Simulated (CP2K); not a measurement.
# C3H6OSi (SMILES OC1=CC[SiH2]1): PM6

Aim: the energy difference between two shapes of C3H6OSi at PM6, from 2 runs. 

Program for the calculation: CP2K 2026.2.

2 further runs of the same task are left out: 1 that didn't finish, 1 set aside as unsound or not needed.

## 1. The molecule

The species is C3H6OSi (11 atoms), meant as a singlet with charge 0. SMILES: `OC1=CC[SiH2]1`. Geometry: relaxed at GFN2-xTB. This is one conformer, not always the lowest.

Bond lengths: O1–C2 1.360 Å, C2–C3 1.339 Å, C3–C4 1.511 Å, C2–Si5 1.895 Å, C4–Si5 1.929 Å, O1–H6 0.966 Å, C3–H7 1.081 Å, C4–H8 1.090 Å, C4–H9 1.090 Å, Si5–H10 1.461 Å, Si5–H11 1.461 Å. Some angles: O1–C2–C3 130.2°, O1–C2–Si5 134.8°, C3–C2–Si5 95.0°, C2–C3–C4 104.5°, C3–C4–Si5 88.2°, C2–Si5–C4 72.3°, C2–O1–H6 109.5°, C2–C3–H7 129.7°, C4–C3–H7 125.8°, C3–C4–H8 113.2°.

## 2. The energy at PM6

Input file qs.inp:

```
&GLOBAL
   PROJECT_NAME qs
   RUN_TYPE ENERGY
   PRINT_LEVEL MEDIUM
&END GLOBAL

&FORCE_EVAL
   METHOD Quickstep
   &DFT
      CHARGE 0
      MULTIPLICITY 1
      ! Quickstep
      &QS
         METHOD PM6
         EPS_DEFAULT 1.0E-10
         &SE
            &COULOMB
               CUTOFF [angstrom] 50
               RC_RANGE [angstrom] 0
            &END COULOMB
            &EXCHANGE
               CUTOFF [angstrom] 50
               RC_RANGE [angstrom] 0
            &END EXCHANGE
         &END SE
      &END QS
      &POISSON
         PERIODIC NONE
         POISSON_SOLVER ANALYTIC
      &END POISSON
      &SCF
         SCF_GUESS ATOMIC
         EPS_SCF 1.0E-06
         MAX_SCF 50
         &OT ON
            MINIMIZER CG
            PRECONDITIONER FULL_ALL
         &END OT
         &OUTER_SCF
            EPS_SCF 1.0E-06
            MAX_SCF 8
         &END OUTER_SCF
      &END SCF
      &PRINT
         &MOMENTS
            PERIODIC F
            REFERENCE COM
            MAX_MOMENT 1
         &END MOMENTS
         &MO_CUBES
            NLUMO 5
            NHOMO -1
            WRITE_CUBE F
         &END MO_CUBES
         &HIRSHFELD OFF
         &END HIRSHFELD
      &END PRINT
   &END DFT
   ! structure
   &SUBSYS
      &CELL
         ABC [angstrom] 10.4 12.5 12
         PERIODIC NONE
      &END CELL
      &COORD
         O      0.101780     2.263530    -0.536020
         C      0.041640     0.942030    -0.221170
         C     -0.088840     0.341410     0.968030
         C     -0.088240    -1.135200     0.648850
         Si     0.105890    -0.671450    -1.213840
         H      0.032400     2.790390     0.271030
         H     -0.177600     0.774330     1.954120
         H     -1.009820    -1.637910     0.942050
         H      0.736600    -1.673700     1.114920
         H     -1.030220    -0.971240    -2.082750
         H      1.376420    -1.022190    -1.845220
      &END COORD
      &TOPOLOGY
         &CENTER_COORDINATES
         &END CENTER_COORDINATES
      &END TOPOLOGY
   &END SUBSYS
&END FORCE_EVAL
```

Started as:

```console
$ OMP_NUM_THREADS=1 cp2k.psmp -i qs.inp -o qs.out
```

What it wrote:

```text
CP2K| version string:                                       CP2K version 2026.2
[...]
 GLOBAL| Method name                                                        CP2K
[...]
 GLOBAL| Run type                                                         ENERGY
[...]
                             - Atoms:                                         11
[...]
                             - Spherical basis functions:                     31
[...]
 Number of electrons:                                                         28
[...]
     1 OT CG       0.15E+00    0.0     0.34457959       -23.7830042056 -2.38E+01
[...]
     4 OT CG       0.42E+00    0.0     0.00000084       -29.8596965244 -1.21E-09
  *** SCF run converged in     4 steps ***
  Core-core repulsion energy [eV]:                           1916.26705880663781
  Core Hamiltonian energy [eV]:                             -1315.31396163770910
  Two-electron integral energy [eV]:                        -2826.95352226713612
  Electronic energy [eV]:                                   -2728.79072277127716
  Total energy [eV]:                                         -812.52366396463935
  Atomic reference energy [eV]:                               811.71254270532404
  Heat of formation [kcal/mol]:                               -18.70490207989687
[...]
 SE_DIPOLE| Moment [Debye]          0.06924371       0.99765297      -0.47616297
 SE_DIPOLE| Derivative [a.u.]       0.00000000       0.00000000       0.00000000
 *** WARNING in qs_scf_post_se.F:140 :: Printing of MO cube files not ***
 *** implemented for Semi-Empirical method.                           ***
 ENERGY| Total FORCE_EVAL ( QS ) energy [hartree]            -29.859696524359983
[...]
```

Wall time 0.82 s (1 thread of Arm Neoverse V1, shared host).

## 3. The distorted shape at the same level

Input file job.inp:

```
&global
  project_name job
  run_type ENERGY
  print_level MEDIUM
&end global

&force_eval
  method QS
  &dft
    charge 0
    multiplicity 1
    &qs
      method PM6
      eps_default 1.0E-10
      &se
        &coulomb
          cutoff [angstrom] 50
          rc_range [angstrom] 0
        &end coulomb
        &exchange
          cutoff [angstrom] 50
          rc_range [angstrom] 0
        &end exchange
      &end se
    &end qs
    &poisson
      periodic NONE
      poisson_solver ANALYTIC
    &end poisson
    &scf
      scf_guess ATOMIC
      eps_scf 1.0E-06
      max_scf 50
      &ot ON
        minimizer CG
        preconditioner FULL_ALL
      &end ot
      &outer_scf
        eps_scf 1.0E-06
        max_scf 8
      &end outer_scf
    &end scf
    &print
      &moments
        periodic F
        reference COM
        max_moment 1
      &end moments
      &mo_cubes
        nlumo 5
        nhomo -1
        write_cube F
      &end mo_cubes
      &hirshfeld OFF
      &end hirshfeld
    &end print
  &end dft
  &subsys
    &cell
      abc [angstrom] 10.3 12.5 11.9
      periodic NONE
    &end cell
    &coord
      O      0.150592     2.331757    -0.542006
      C      0.100861     0.955085    -0.173044
      C     -0.086903     0.240241     1.038644
      C     -0.090514    -1.091584     0.626472
      Si     0.089422    -0.727849    -1.195439
      H      0.018472     2.779123     0.356941
      H     -0.159836     0.861647     1.898132
      H     -1.047991    -1.687000     1.016924
      H      0.759740    -1.562278     1.120449
      H     -1.013619    -1.009032    -1.977453
      H      1.298816    -0.994743    -1.876843
    &end coord
    &topology
      &center_coordinates
      &end center_coordinates
    &end topology
  &end subsys
&end force_eval
```

Started as:

```console
$ OMP_NUM_THREADS=1 cp2k.psmp -i job.inp > job.out 2>&1
```

What it wrote:

```text
CP2K| version string:                                       CP2K version 2026.2
[...]
 GLOBAL| Method name                                                        CP2K
[...]
 GLOBAL| Run type                                                         ENERGY
[...]
                             - Atoms:                                         11
[...]
                             - Spherical basis functions:                     31
[...]
 Number of electrons:                                                         28
[...]
     1 OT CG       0.15E+00    0.0     0.34658643       -23.8588716324 -2.39E+01
[...]
     6 OT CG       0.38E+00    0.0     0.00000034       -29.8184223214 -1.18E-10
  *** SCF run converged in     6 steps ***
  Core-core repulsion energy [eV]:                           1903.38218407257432
  Core Hamiltonian energy [eV]:                             -1313.44366124995531
  Two-electron integral energy [eV]:                        -2802.67811721199041
  Electronic energy [eV]:                                   -2714.78271985595075
  Total energy [eV]:                                         -811.40053578337609
  Atomic reference energy [eV]:                               811.71254270532404
  Heat of formation [kcal/mol]:                                 7.19505111752726
[...]
 SE_DIPOLE| Moment [Debye]          0.24150614       1.61884722      -0.73646327
 SE_DIPOLE| Derivative [a.u.]       0.00000000       0.00000000       0.00000000
 *** WARNING in qs_scf_post_se.F:140 :: Printing of MO cube files not ***
 *** implemented for Semi-Empirical method.                           ***
 ENERGY| Total FORCE_EVAL ( QS ) energy [hartree]            -29.818422321357893
[...]
```

It took 0.84 s on 1 thread of Arm Neoverse V1, shared host.

## 4. Outcome

Level: PM6.

| quantity | value |
| --- | --- |
| first shape: total energy | -29.85970 Eh |
| first shape: dipole moment | 1.11 D |
| first shape: heat of formation | -18.7 kcal/mol |
| distorted shape: total energy | -29.81842 Eh |
| distorted shape: dipole moment | 1.79 D |
| distorted shape: heat of formation | 7.2 kcal/mol |
| energy change with the atoms displaced | 1.123 eV |

What this shows: With the atoms displaced the energy rises by 1.12 eV (26 kcal/mol). The first shape isn't relaxed at this level, so the change isn't measured from a minimum.
